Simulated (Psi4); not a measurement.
# C2H2ClSi− (SMILES C#C[SiH-]Cl), step by step

We compute a structure relaxation (HF/6-31+G*), then the harmonic vibrations of C2H2ClSi−. 

The results are computed with Psi4 1.11.

**1. Starting point**

C2H2ClSi− has 6 atoms, charge -1, and is taken as a singlet. As SMILES, `C#C[SiH-]Cl`. The coordinates come from a GFN2-xTB relaxation. The run starts from this shape.

Bond lengths: C1–C2 1.207 Å, C2–Si3 1.864 Å, Si3–Cl4 2.314 Å, C1–H5 1.058 Å, Si3–H6 1.496 Å. Angles: C1–C2–Si3 165.5°, C2–Si3–Cl4 98.2°, C2–C1–H5 176.1°, C2–Si3–H6 98.2°, Cl4–Si3–H6 94.0°.

**2. A structure relaxation at HF/6-31+G(d) (density fitting, Cartesian functions) (run 1)**

File input.dat:

```
memory 1.6 GB

molecule m {
  -1 1
  C
  C 1 r2
  Si 2 r3 1 a3
  Cl 3 r4 2 a4 1 d4
  H 1 r5 4 a5 3 d5
  H 3 r6 2 a6 1 d6

  r2 = 1.207217
  r3 = 1.864094
  a3 = 165.50515
  r4 = 2.313709
  a4 = 98.23483
  d4 = -109.43291
  r5 = 1.057589
  a5 = 147.19647
  d5 = 170.95156
  r6 = 1.495515
  a6 = 98.19876
  d6 = 155.24632
}

set globals {
  basis        6-31+G*
  reference    rhf
  geom_maxiter 60
}

E, wfn = opt("hf", return_wfn=True)
```

Launch:

```
$ psi4 -i input.dat -o output.dat -n 1
```

output.dat:

```text
[...]
  Running in c1 symmetry.
[...]
  Nuclear repulsion =  157.032046402477420
[...]
  Multiplicity = 1
[...]
  Nalpha       = 23
  Nbeta        = 23
[...]
    Number of basis functions: 88
[...]
   @DF-RHF iter   1:  -825.16567076481840   -1.12856e+00   4.75173e-03 DIIS/ADIIS
[...]
   @DF-RHF iter  10:  -825.29877474180319   -1.90994e-11   6.70226e-09 DIIS
[...]
  @DF-RHF Final Energy:  -825.29877474180319
   => Energetics <=
    Nuclear Repulsion Energy =            157.2463703471464953
    One-Electron Energy =               -1461.4854095941304877
    Two-Electron Energy =                 478.9402645051807781
    Total Energy =                       -825.2987747418032995
[...]
 Multipole Moments:
 ------------------------------------------------------------------------------------
     Multipole            Electronic (a.u.)      Nuclear  (a.u.)        Total (a.u.)
 ------------------------------------------------------------------------------------
 L = 1.  Multiply by 2.5417464519 to convert [e a0] to [Debye]
 Dipole X            :         -3.0109579            3.0494313            0.0384734
 Dipole Y            :          1.4195505           -1.1685709            0.2509797
 Dipole Z            :          2.8247349           -3.6500833           -0.8253484
 Magnitude           :                                                    0.8635225
[...]
  -Total Gradient:
     Atom            X                  Y                   Z
    ------   -----------------  -----------------  -----------------
       1       -0.000122061211     0.000016556468     0.000001728156
       2        0.000064513963    -0.000003206275    -0.000052505391
       3        0.000013819500    -0.000001918217     0.000043162280
       4       -0.000004214401     0.000005058578     0.000002983754
       5        0.000061260222    -0.000009298138     0.000004819397
       6       -0.000013318064    -0.000007192413    -0.000000188190
[...]
    Final optimized geometry and variables:
    Molecular point group: c1
    Full point group: C1
    Geometry (in Angstrom), charge = -1, multiplicity = 1:
    C
    C             1          r2
    SI            2          r3      1          a3
    CL            3          r4      2          a4      1          d4
    H             1          r5      4          a5      3          d5
    H             3          r6      2          a6      1          d6
    a3        =  173.4739603548
    a4        =   98.1047978365
    a5        =  149.6352788475
    a6        =   94.7579527487
[...]
```

The script printed:

```text
Optimizer: Optimization complete!
```

Wall time 31 s (1 thread of AMD EPYC 7R43 (Zen 3), shared host); peak memory 0.25 GiB.

Step by step:

| step | energy from the first frame kept (eV) | largest force (eV/Å) |
| --- | --- | --- |
| 0 | 0.0000 | 1.1371 |
| 1 | -0.0460 | 0.3595 |
| 2 | -0.0602 | 0.2076 |
| 3 | -0.0635 | 0.1322 |
| 4 | -0.0646 | 0.0562 |
| 5 | -0.0649 | 0.0431 |
| 6 | -0.0650 | 0.0327 |
| 7 | -0.0651 | 0.0222 |
| 8 | -0.0651 | 0.0140 |
| 9 | -0.0651 | 0.0063 |

After the run. Bond lengths: C1–C2 1.204 Å, C2–Si3 1.920 Å, Si3–Cl4 2.260 Å, C1–H5 1.058 Å, Si3–H6 1.514 Å. Angles: C1–C2–Si3 173.5°, C2–Si3–Cl4 98.1°, C2–C1–H5 178.9°, C2–Si3–H6 94.8°, Cl4–Si3–H6 94.7°.

**3. The harmonic vibrations at HF/6-31+G(d) (density fitting, Cartesian functions) (run 2)**

File job.dat:

```
memory 1.6 GB

molecule {
  -1 1
  C      1.332743     0.346869    -1.295194
  C      0.825528     0.151556    -0.220406
  Si     0.216458    -0.132311     1.577868
  Cl    -1.194229    -1.850375     1.169054
  H      1.761831     0.511842    -2.247571
  H     -0.859814     0.930929     1.515255
  units angstrom
}

set basis 6-31+G*
set reference rhf
set t 298.15
set rotational_symmetry_number 1

result, w = frequency('hf', return_wfn=True)
print_variables()
```

Launch:

```
$ psi4 job.dat job.out -n 1
```

job.out:

```text
Psi4 1.11 release

gradient() will perform analytic gradient computation.

   => Loading Basis Set <=

    Name: 6-31+G*
    Role: ORBITAL
    Keyword: BASIS

         ---------------------------------------------------------
                                   SCF
                              RHF Reference
                        1 Threads,   1525 MiB Core
         ---------------------------------------------------------

  ==> Geometry <==

    Molecular point group: c1
    Full point group: C1

    Geometry (in Angstrom), charge = -1, multiplicity = 1:

[... 93 lines left out ...]
                           Total Energy        Delta E     RMS |[F,P]|
[... 7 lines left out ...]
   @DF-RHF iter   6:  -825.29877043877855   -3.55516e-05   1.36800e-05 DIIS
[... 6 lines left out ...]
   @DF-RHF iter  13:  -825.29877473685065   -1.58025e-11   6.60949e-09 DIIS
[... 36 lines left out ...]
    Total Energy =                       -825.2987747368506461
[... 207 lines left out ...]
   @DF-RHF iter   2:  -825.27111491579876   -9.63160e-02   2.37503e-03 DIIS/ADIIS
[... 6 lines left out ...]
   @DF-RHF iter   9:  -825.29877470584347   -1.89222e-07   1.00441e-06 DIIS
[... 33 lines left out ...]
  @DF-RHF Final Energy:  -825.29877473880015
[... 23 lines left out ...]
 Dipole Z            :          1.6078580           -2.4514350           -0.8435770
[... 59 lines left out ...]
  DFHelper Memory: AOs need 0.035 GiB; user supplied 1.341 GiB.
  SCF_SUBTYPE=INCORE selected. In-core MEM_DF algorithm will be used.
  Using in-core AOs.

  ==> MemDFJK: Density-Fitted J/K Matrices <==

    J tasked:                   Yes
    K tasked:                   Yes
    wK tasked:                   No
    Memory [MiB]:              1373
    Algorithm:                 Core
    Schwarz Cutoff:           1E-12
    Mask sparsity (%):       1.8853
    Fitting Condition:        1E-10

   => Auxiliary Basis Set <=

  Basis Set: (6-31+G* AUX)
    Blend: HEAVY-AUG-CC-PVDZ-JKFIT
    Number of shells: 154
    Number of basis functions: 552
    Number of Cartesian functions: 552
    Spherical Harmonics?: false
    Max angular momentum: 3

   ==> Coupled-Perturbed RHF Solver <==

    Maxiter             =         100
    Convergence         =   1.000E-06
    Number of equations =          18
   -----------------------------------------------------
     Iter   Residual RMS      Max RMS  Remain  Time [s]
   -----------------------------------------------------
```

Run time: 90 s. Hardware: 1 thread of AMD EPYC 7R43 (Zen 3), shared host.

Time ran out before the run finished.

**4. What came out**

| quantity | value |
| --- | --- |
| run 1, HF/6-31+G*: total energy at the end | -825.29877 Eh |
| run 1, HF/6-31+G*: HOMO energy | -3.05 eV |
| run 1, HF/6-31+G*: LUMO energy | 4.54 eV |
| run 1, HF/6-31+G*: HOMO–LUMO gap (to an unbound level, set by the basis) | 7.59 eV |
| run 2, HF/6-31+G* | no result (timeout) |

What this shows: The optimisation (run 1, HF/6-31+G*) took 10 steps and changed the energy by -0.065 eV. 1 of the 2 runs did not end normally.
